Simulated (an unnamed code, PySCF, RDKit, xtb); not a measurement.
# CH4BFSe: from the formula to a structure, part 2 of 2

Given the formula CH4BFSe and nothing else, which arrangement of the atoms is the most stable in the gas at 298.15 K, and what are its properties?

xtb, the unnamed code and PySCF; isolated molecules. Earlier steps stand in the parts before.

### 10 c078a at CCSD(T)/def2-TZVP

The input, input.yaml:

```yaml
crystal:
  periodic: [false, false, false]
  atoms:
    - symbol: C
      position_ang: [0.491581, 2.883826, -0.071435]
    - symbol: B
      position_ang: [-0.472743, 0.315440, 1.011505]
    - symbol: F
      position_ang: [-1.290540, -0.692896, 1.283252]
    - symbol: Se
      position_ang: [-1.135978, 1.791276, -0.034886]
    - symbol: H
      position_ang: [1.285250, 2.374620, 0.490027]
    - symbol: H
      position_ang: [0.800847, 3.023487, -1.115043]
    - symbol: H
      position_ang: [0.274322, 3.857491, 0.385771]
    - symbol: H
      position_ang: [0.664466, 0.291130, 1.421571]
basis:
  gaussian:
    orbitals: def2-TZVP
total_charge: 0
correlation:
  method: ccsd_t
  frozen_orbitals: {F: 1, C: 1, Se: 9, B: 1, H: 0}
```

The run is started by

```bash
$ dft run input.yaml --threads 2 --pin off --max-ram 4350MiB --events-out events.jsonl --progress --plain --runs-dir runs
```

Log (excerpt; [...] marks lines left out):

```text
Warning: RAYON_NUM_THREADS=2 ignored (pool sized by the plan → 2); use --threads N
Functional definition: HF
  name "HF"
[...]
1133 factors; integrals over basis functions are off by at most 1.3e-3 eV
[...]
mean field -69778.29464590 eV, -2564.3050308101 hartree, gradient 2.4e-6 eV, S^2 0.000000; 0 other end points of the search recorded, 0 dependent functions left out
12 core orbitals not correlated: weight in the atoms' cores, before any rotation towards them, 1.000 or more for the frozen orbitals, at most 0.000 for the correlated occupied ones
reference -69778.29464590 eV, -2564.3050308101 hartree; 17, 17 occupied and 136, 136 virtual orbitals, 1133 factors
second order -21.46383711 eV of doubles, -0.00000000 eV of singles
cycle   1  -21.57031781 eV  change   -1.1e-1 eV  update   1.0e-1
[...]
cycle  10  -22.18491292 eV  change    4.2e-6 eV  update   1.4e-5
perturbative correction -0.80300788 eV, -0.0295099953 hartree
Total energy: -69801.28256671 eV, -2565.1498213179 hartree
```

Run time: 69 s. Hardware: 2 threads of Arm Neoverse V1, shared host; peak memory 1.5 GiB.

### 11 Free energies and the winner

Energies in kcal/mol from c589a; G adds the thermal terms to the CCSD(T)/def2-TZVP energy. The columns left of the relaxed level are at the tight-binding geometries.

```
label      SMILES     spin  GFN2-xTB  HF/STO-3G  r2SCAN-D4/def2-SVP  r2SCAN-D4/def2-SVP, relaxed  HF/def2-TZVP  MP2/def2-TZVP  CCSD(T)/def2-TZVP     G  share at equilibrium     T1
c589a  CB(F)[SeH]  singlet       0.0        0.0                 0.0                          0.0           0.0            0.0                0.0   0.0               100.0 %  0.012
c078a     C[Se]BF  singlet       0.5        7.5                16.0                         15.9          13.9           12.3               12.5  13.3               < 0.1 %  0.012
c609a    FBC[SeH]  singlet      17.4       28.6                29.0                         28.5          27.2           26.4               26.1  25.4               < 0.1 %  0.011
```

Lowest found: c589a, `CB(F)[SeH]`, a singlet of point group Cs. Bond lengths: C1–B2 1.562 Å, B2–F3 1.335 Å, B2–Se4 1.954 Å, C1–H5 1.098 Å, C1–H6 1.104 Å, C1–H7 1.104 Å, Se4–H8 1.469 Å. Angles: C1–B2–F3 119.1°, C1–B2–Se4 126.4°, F3–B2–Se4 114.6°, B2–C1–H5 115.3°, B2–C1–H6 109.0°, B2–C1–H7 109.1°, B2–Se4–H8 94.6°, H5–C1–H6 108.6°, H5–C1–H7 108.6°, H6–C1–H7 105.8°.

```xyz
8

C    -1.9665    1.0894   -0.4254
B    -0.5666    0.9284    0.2481
F    -0.4937    0.4198    1.4808
Se    1.1579    1.4041   -0.5370
H    -1.9547    1.5157   -1.4369
H    -2.4628    0.1037   -0.4647
H    -2.6047    1.7222    0.2161
H     0.5830    1.8830   -1.8009
```

### 12 Density, orbitals and dipole (PBE0/def2-TZVPD)

The input, input.yaml:

```yaml
basis:
  gaussian:
    orbitals: def2-TZVPD
crystal:
  periodic: [false, false, false]
  atoms:
    - symbol: C
      position_ang: [-1.966464, 1.089361, -0.425411]
    - symbol: B
      position_ang: [-0.566643, 0.928356, 0.248122]
    - symbol: F
      position_ang: [-0.493737, 0.419768, 1.480798]
    - symbol: Se
      position_ang: [1.157915, 1.404117, -0.537001]
    - symbol: H
      position_ang: [-1.954700, 1.515662, -1.436916]
    - symbol: H
      position_ang: [-2.462759, 0.103662, -0.464656]
    - symbol: H
      position_ang: [-2.604676, 1.722175, 0.216140]
    - symbol: H
      position_ang: [0.582981, 1.883008, -1.800923]
hamiltonian:
  xc: pbe0
output: {forces: true, orbitals: {seedname: orbitals}}
```

The run is started by

```bash
$ dft run input.yaml --threads 2 --pin off --max-ram 4350MiB --events-out events.jsonl --progress --plain --runs-dir runs
```

Log (excerpt; [...] marks lines left out):

```text
Warning: RAYON_NUM_THREADS=2 ignored (pool sized by the plan → 2); use --threads N
Functional definition: PBE0
  name "PBE0"
[...]
1193 factors; their error is unknown
[...]
mean field -69836.82768468 eV, -2566.4560803099 hartree, gradient 5.6e-5 eV, S^2 0.000000; 0 other end points of the search recorded, 0 dependent functions left out
[...]
reference -69836.82772969 eV, -2566.4560819640 hartree; 29, 29 occupied and 178, 178 virtual orbitals, 1193 factors
Total energy: -69836.82772969 eV, -2566.4560819640 hartree
Atom 0 at    -1.966464     1.089361    -0.425411 Å, force    -0.202015    -0.012020    -0.014886 eV/Å
Atom 1 at    -0.566643     0.928356     0.248122 Å, force    -0.046926    -0.027246     0.056950 eV/Å
Atom 2 at    -0.493737     0.419768     1.480798 Å, force    -0.002290     0.078465    -0.188911 eV/Å
Atom 3 at     1.157915     1.404117    -0.537001 Å, force    -0.068755    -0.002547    -0.007911 eV/Å
Atom 4 at    -1.954700     1.515662    -1.436916 Å, force     0.025623    -0.116172     0.281650 eV/Å
Atom 5 at    -2.462759     0.103662    -0.464656 Å, force     0.120706     0.243640    -0.005865 eV/Å
Atom 6 at    -2.604676     1.722175     0.216140 Å, force     0.154915    -0.145416    -0.169463 eV/Å
Atom 7 at     0.582981     1.883008    -1.800923 Å, force     0.018743    -0.018704     0.048436 eV/Å
Dipole moment:    -0.241437     0.094348    -0.275749 e Å
```

It took 7.5 s on 2 threads of Arm Neoverse V1, shared host.

### 13 Frequencies after a tight-binding relaxation (GFN2-xTB)

The input, start.xyz:

```xyz
8
c589a
C     -1.966464     1.089361    -0.425411
B     -0.566643     0.928356     0.248122
F     -0.493737     0.419768     1.480798
Se     1.157915     1.404117    -0.537001
H     -1.954700     1.515662    -1.436916
H     -2.462759     0.103662    -0.464656
H     -2.604676     1.722175     0.216140
H      0.582981     1.883008    -1.800923
```

The run is started by

```bash
$ xtb start.xyz --gfn 2 --ohess tight
```

Log (excerpt; [...] marks lines left out):

```text
* xtb version 6.7.1
[...]
          :  # basis functions                  26          :
[...]
          :  # electrons                        24          :
[...]
          :  Hamiltonian                  GFN2-xTB          :
[...]
          :  net charge                          0          :
          :  unpaired electrons                  0          :
[...]
   *** convergence criteria satisfied after 13 iterations ***
[...]
   *** GEOMETRY OPTIMIZATION CONVERGED AFTER 6 ITERATIONS ***
[...]
   *** convergence criteria satisfied after 3 iterations ***
[...]
         ::                     SUMMARY                     ::
         :::::::::::::::::::::::::::::::::::::::::::::::::::::
         :: total energy             -13.378095676425 Eh    ::
         :: gradient norm              0.000094341445 Eh/a0 ::
         :: HOMO-LUMO gap              4.247514720173 eV    ::
         ::.................................................::
         :: SCC energy               -13.470267238265 Eh    ::
         :: -> isotropic ES            0.042067608428 Eh    ::
         :: -> anisotropic ES         -0.000149762021 Eh    ::
         :: -> anisotropic XC          0.000364723000 Eh    ::
         :: -> dispersion             -0.003569317930 Eh    ::
         :: repulsion energy           0.092171561840 Eh    ::
         :: add. restraining           0.000000000000 Eh    ::
         :: total charge              -0.000000000000 e     ::
         :::::::::::::::::::::::::::::::::::::::::::::::::::::
[...]
        12        2.0000           -0.3973336             -10.8120 (HOMO)
        13                         -0.2412405              -6.5645 (LUMO)
[...]
     #   Z          covCN         q      C6AA      α(0)
     1   6          3.676    -0.202    24.756     7.129
     2   5          2.522     0.408    16.913     7.125
     3   9          0.740    -0.264    11.921     4.078
     4  34          1.847    -0.256   244.442    27.244
     5   1          0.925     0.044     2.402     2.424
     6   1          0.925     0.062     2.174     2.306
     7   1          0.925     0.062     2.175     2.306
     8   1          0.925     0.146     1.417     1.861
[...]
          | TOTAL ENERGY              -13.378095676430 Eh   |
          | TOTAL ENTHALPY            -13.321503287931 Eh   |
          | TOTAL FREE ENERGY         -13.359015323207 Eh   |
          | GRADIENT NORM               0.000094328402 Eh/α |
[...]
```

### 14 Electronic excitations (TD-CAM-B3LYP/def2-SVPD)

An in-house driver calls PySCF's response routines at TD-CAM-B3LYP/def2-SVPD; it has no typed input.

Log:

```text
coarse grid: 32880 points
cycle   1  E = -2566.4495203287  dE = -6.070e-01  |g| = 5.001e-01  |ddm| = 3.401e+00
cycle   2  E = -2566.4443082844  dE =  5.212e-03  |g| = 5.986e-01  |ddm| = 9.547e-01
cycle   3  E = -2566.5022825388  dE = -5.797e-02  |g| = 6.653e-02  |ddm| = 4.509e-01
cycle   4  E = -2566.5031066158  dE = -8.241e-04  |g| = 1.726e-02  |ddm| = 9.033e-02
cycle   5  E = -2566.5031878480  dE = -8.123e-05  |g| = 5.335e-03  |ddm| = 2.700e-02
cycle   6  E = -2566.5031939566  dE = -6.109e-06  |g| = 7.090e-04  |ddm| = 7.381e-03
final grid: 68584 points
cycle   7  E = -2566.5031455498  dE = -1.477e-07  |g| = 4.148e-04  |ddm| = 2.550e-03
cycle   8  E = -2566.5031455706  dE = -2.082e-08  |g| = 2.969e-04  |ddm| = 8.310e-04
cycle   9  E = -2566.5031455864  dE = -1.578e-08  |g| = 2.654e-05  |ddm| = 3.078e-04
cycle  10  E = -2566.5031455867  dE = -2.669e-10  |g| = 1.443e-05  |ddm| = 5.707e-05
converged SCF energy = -2566.5031455867

Static polarisability (au): isotropic 55.609, principal 46.673 51.858 68.295

Singlet excitations
state   eV       nm        f      main configurations
  1   5.7653    215.1   0.01281   H->L 0.65, H->L+2 0.24, H->L+3 0.08
  2   6.2343    198.9   0.15205   H->L+1 0.93
  3   6.6347    186.9   0.00109   H-1->L+1 0.92
  4   6.7424    183.9   0.06319   H->L+2 0.62, H->L 0.27
  5   7.4063    167.4   0.01608   H-1->L 0.86
  6   7.6918    161.2   0.01878   H->L+3 0.73, H->L+4 0.12
  7   7.7995    159.0   0.00179   H->L+4 0.85, H->L+3 0.12
  8   8.0518    154.0   0.03071   H->L+5 0.91

Triplet excitations (Tamm-Dancoff, eV): 5.1629 5.3447 6.1331
```

The roots found:

```
excited state  energy (eV)  strength
            1        5.765    0.0128
            2        6.234    0.1520
            3        6.635    0.0011
            4        6.742    0.0632
            5        7.406    0.0161
            6        7.692    0.0188
            7        7.800    0.0018
            8        8.052    0.0307
```

### 15 NMR shieldings (GIAO PBE0/pcSseg-1)

An in-house driver calls PySCF's response routines at GIAO PBE0/pcSseg-1; it has no typed input.

Log:

```text
coarse grid: 32880 points
cycle   1  E = -2566.0607942028  dE = -7.494e-01  |g| = 8.111e-01  |ddm| = 2.516e+00
cycle   2  E = -2566.0305596867  dE =  3.023e-02  |g| = 7.870e-01  |ddm| = 8.040e-01
cycle   3  E = -2566.1109105780  dE = -8.035e-02  |g| = 2.109e-01  |ddm| = 5.894e-01
cycle   4  E = -2566.1171152155  dE = -6.205e-03  |g| = 3.915e-02  |ddm| = 1.385e-01
cycle   5  E = -2566.1173651931  dE = -2.500e-04  |g| = 8.792e-03  |ddm| = 2.822e-02
cycle   6  E = -2566.1173840649  dE = -1.887e-05  |g| = 1.413e-03  |ddm| = 8.268e-03
cycle   7  E = -2566.1173845743  dE = -5.095e-07  |g| = 7.321e-04  |ddm| = 2.184e-03
final grid: 68584 points
cycle   8  E = -2566.1173568572  dE =  7.227e-08  |g| = 9.512e-04  |ddm| = 1.703e-03
cycle   9  E = -2566.1173566923  dE =  1.649e-07  |g| = 1.264e-03  |ddm| = 2.137e-03
cycle  10  E = -2566.1173570981  dE = -4.058e-07  |g| = 5.920e-05  |ddm| = 1.216e-03
cycle  11  E = -2566.1173570989  dE = -7.681e-10  |g| = 7.321e-06  |ddm| = 4.647e-05
converged SCF energy = -2566.1173570989

GIAO shielding tensors (ppm)
atom      isotropic    diamagn.    paramagn.     s11        s22        s33       span
  0 C      172.999     254.176     -81.177    161.903    164.739    192.355     30.452
  1 B       39.264     188.257    -148.993    -25.968     63.843     79.918    105.886
  2 F      191.237     470.144    -278.906     27.160     93.115    453.438    426.278
  3 Se    1804.234    3002.050   -1197.816   1491.978   1806.140   2114.583    622.605
  4 H       30.529      30.169       0.361     26.102     31.038     34.448      8.346
  5 H       30.321      30.241       0.080     26.881     27.563     36.521      9.640
  6 H       30.323      27.579       2.744     26.871     27.568     36.528      9.657
  7 H       29.112      30.209      -1.097     20.799     25.690     40.847     20.048
```

Isotropic shieldings, averaged over atoms that the bond graph makes equivalent (absolute, not shifts; non-relativistic, which misses 10 ppm and more beside bromine and heavier atoms):

```
     atoms  shielding (ppm)
        C1            173.0
        B2             39.3
        F3            191.2
       Se4           1804.2
H5, H6, H7            30.39
        H8            29.11
```

### 16 The cation at the same geometry (PBE0/def2-TZVPD)

The input, input.yaml:

```yaml
crystal:
  periodic: [false, false, false]
  atoms:
    - {symbol: C, position_ang: [-1.966464, 1.089361, -0.425411]}
    - {symbol: B, position_ang: [-0.566643, 0.928356, 0.248122]}
    - {symbol: F, position_ang: [-0.493737, 0.419768, 1.480798]}
    - {symbol: Se, position_ang: [1.157915, 1.404117, -0.537001]}
    - {symbol: H, position_ang: [-1.954700, 1.515662, -1.436916]}
    - {symbol: H, position_ang: [-2.462759, 0.103662, -0.464656]}
    - {symbol: H, position_ang: [-2.604676, 1.722175, 0.216140]}
    - {symbol: H, position_ang: [0.582981, 1.883008, -1.800923]}
basis:
  gaussian:
    orbitals: def2-TZVPD
total_charge: 1
magnetization:
  spin_polarized: true
  initial_magnetization: 1
hamiltonian:
  xc: pbe0
```

The run is started by

```bash
$ dft run input.yaml --threads 2 --pin off --max-ram 4350MiB --events-out events.jsonl --progress --plain --runs-dir runs
```

Log:

```text
Warning: RAYON_NUM_THREADS=2 ignored (pool sized by the plan → 2); use --threads N
[... 2 set-up lines as earlier in the session ...]
  parameter a = 0.25
  parameter kappa = 0.804
  parameter beta = 0.06672455060314922
  exchange = (1 - a)*pbe_x(kappa = kappa, mu = beta*pi^2/3) + a*exact_x
  correlation = pbe_c(beta = beta)
1193 factors; their error is unknown
mean field evaluation 1: about -69812.1581 eV, gradient 6.0e1 eV
mean field evaluation 2: about -69755.5538 eV, gradient 1.2e2 eV
mean field evaluation 4: about -69826.2891 eV, gradient 1.0e1 eV
mean field evaluation 8: about -69826.7152 eV, gradient 1.6e-1 eV
mean field evaluation 16: about -69827.0027 eV, gradient 6.3e-4 eV
mean field -69827.00272579 eV, -2566.0950197303 hartree, gradient 3.2e-5 eV, S^2 0.754284; 2 other end points of the search recorded, 0 dependent functions left out
reference -69827.00275974 eV, -2566.0950209782 hartree; 29, 28 occupied and 178, 179 virtual orbitals, 1193 factors
Total energy: -69827.00275974 eV, -2566.0950209782 hartree
```

It took 13 s on 2 threads of Arm Neoverse V1, shared host; peak memory 0.67 GiB.

Difference from the parent: 9.82 eV.

### 17 The anion at the same geometry (PBE0/def2-TZVPD)

input.yaml: that of step 16 with these lines changed.

```diff
@@ -14,3 +14,3 @@
     orbitals: def2-TZVPD
-total_charge: 1
+total_charge: -1
 magnetization:
@@ -20 +20,3 @@
   xc: pbe0
+scf:
+  lower_state_search: "off"
```

The run is started by

```bash
$ dft run input.yaml --threads 2 --pin off --max-ram 4350MiB --events-out events.jsonl --progress --plain --runs-dir runs
```

Log (excerpt; [...] marks lines left out):

```text
Warning: RAYON_NUM_THREADS=2 ignored (pool sized by the plan → 2); use --threads N
[... 2 set-up lines as earlier in the session ...]
[...]
1193 factors; their error is unknown
[...]
mean field -69836.27596208 eV, -2566.4358048785 hartree, gradient 3.5e-6 eV, S^2 0.750204; 0 other end points of the search recorded, 0 dependent functions left out
reference -69836.27599240 eV, -2566.4358059926 hartree; 30, 29 occupied and 177, 178 virtual orbitals, 1193 factors
Total energy: -69836.27599240 eV, -2566.4358059926 hartree
Checks for a lower state left out: stability, starts, cluster_reference, orbital_swaps, neighbouring_geometries, increment
```

Run time: 8.4 s. Hardware: 2 threads of Arm Neoverse V1, shared host; peak memory 0.61 GiB.

Parent less the species with the added electron: -0.55 eV. The extra electron isn't bound at this geometry, so the number measures the basis, not the molecule.

### 18 The triplet at the same geometry (PBE0/def2-TZVPD)

The input, input.yaml:

```yaml
crystal:
  periodic: [false, false, false]
  atoms:
    - symbol: C
      position_ang: [-1.966464, 1.089361, -0.425411]
    - symbol: B
      position_ang: [-0.566643, 0.928356, 0.248122]
    - symbol: F
      position_ang: [-0.493737, 0.419768, 1.480798]
    - symbol: Se
      position_ang: [1.157915, 1.404117, -0.537001]
    - symbol: H
      position_ang: [-1.954700, 1.515662, -1.436916]
    - symbol: H
      position_ang: [-2.462759, 0.103662, -0.464656]
    - symbol: H
      position_ang: [-2.604676, 1.722175, 0.216140]
    - symbol: H
      position_ang: [0.582981, 1.883008, -1.800923]
basis:
  gaussian:
    orbitals: def2-TZVPD
magnetization:
  spin_polarized: true
  initial_magnetization: 2
hamiltonian:
  xc: pbe0
```

The run is started by

```bash
$ dft run input.yaml --threads 2 --pin off --max-ram 4350MiB --events-out events.jsonl --progress --plain --runs-dir runs
```

Log (excerpt; [...] marks lines left out):

```text
Warning: RAYON_NUM_THREADS=2 ignored (pool sized by the plan → 2); use --threads N
[... 7 set-up lines as earlier in the session ...]
1193 factors; their error is unknown
mean field evaluation 1: about -69822.6272 eV, gradient 4.3e1 eV
mean field evaluation 2: about -69791.4067 eV, gradient 7.9e1 eV
mean field evaluation 4: about -69831.1730 eV, gradient 5.6e0 eV
mean field evaluation 8: about -69831.3409 eV, gradient 2.5e-1 eV
mean field evaluation 16: about -69831.6302 eV, gradient 2.2e-3 eV
mean field evaluation 32: about -69831.6437 eV, gradient 1.7e-5 eV
mean field -69831.64368019 eV, -2566.2655716588 hartree, gradient 7.4e-6 eV, S^2 2.007383; 7 other end points of the search recorded, 0 dependent functions left out
reference -69831.64373634 eV, -2566.2655737222 hartree; 30, 28 occupied and 177, 179 virtual orbitals, 1193 factors
Total energy: -69831.64373634 eV, -2566.2655737222 hartree
```

Run time: 50 s. Hardware: 2 threads of Arm Neoverse V1, shared host; peak memory 0.97 GiB.

It lies 5.18 eV above the singlet.

### 19 Summary of results

This closing draws on all 2 parts.

```
                                                     quantity                                                                     value
                                       lowest structure found                                                   CB(F)[SeH], singlet, Cs
                                                next finalist                               C[Se]BF, singlet, 13.3 kcal/mol higher in G
                    share at equilibrium, among the finalists                                                                   100.0 %
                                                       funnel  54 starts, 32 minima at GFN2-xTB, 14 screening runs, 3 relaxed, 3 ranked
harmonic wavenumbers, lowest and highest (r2SCAN-D4/def2-SVP)                                                          72 and 3167 cm⁻¹
                          rotational constants, same geometry                                             0.2872, 0.08824, 0.06836 cm⁻¹
                              dipole moment (PBE0/def2-TZVPD)                                                                    1.82 D
                                HOMO energy (PBE0/def2-TZVPD)                                                                  -7.53 eV
                                LUMO energy (PBE0/def2-TZVPD)                                                                  -0.44 eV
                              HOMO–LUMO gap (PBE0/def2-TZVPD)                                                                   7.09 eV
                   lowest excitation (TD-CAM-B3LYP/def2-SVPD)                                                       5.77 eV (f = 0.013)
                 strongest of the states computed, same level                                                       6.23 eV (f = 0.152)
          lowest triplet excitation, same level, Tamm-Dancoff                                                                   5.16 eV
                                   vertical ionisation energy                                                                   9.82 eV
                                   vertical electron affinity                        -0.55 eV (unbound: the value depends on the basis)
                                vertical triplet less singlet                                                                  +5.18 eV
```

In words: `CB(F)[SeH]` comes out lowest. The margin of 13.3 kcal/mol over the next finalist is beyond the usual error of the last level; it says nothing of structures that weren't ranked. GFN2-xTB, HF/STO-3G, r2SCAN-D4/def2-SVP, r2SCAN-D4/def2-SVP, relaxed, HF/def2-TZVP and MP2/def2-TZVP already put its bonding pattern lowest among the structures in one piece. Lowest found is not proven lowest: the search is finite, and each finalist counts with one conformer. Patterns outside the rules of the enumeration were met only by chance. The lowest isomer need not be the one that is made and kept in a bottle, which depends on barriers.
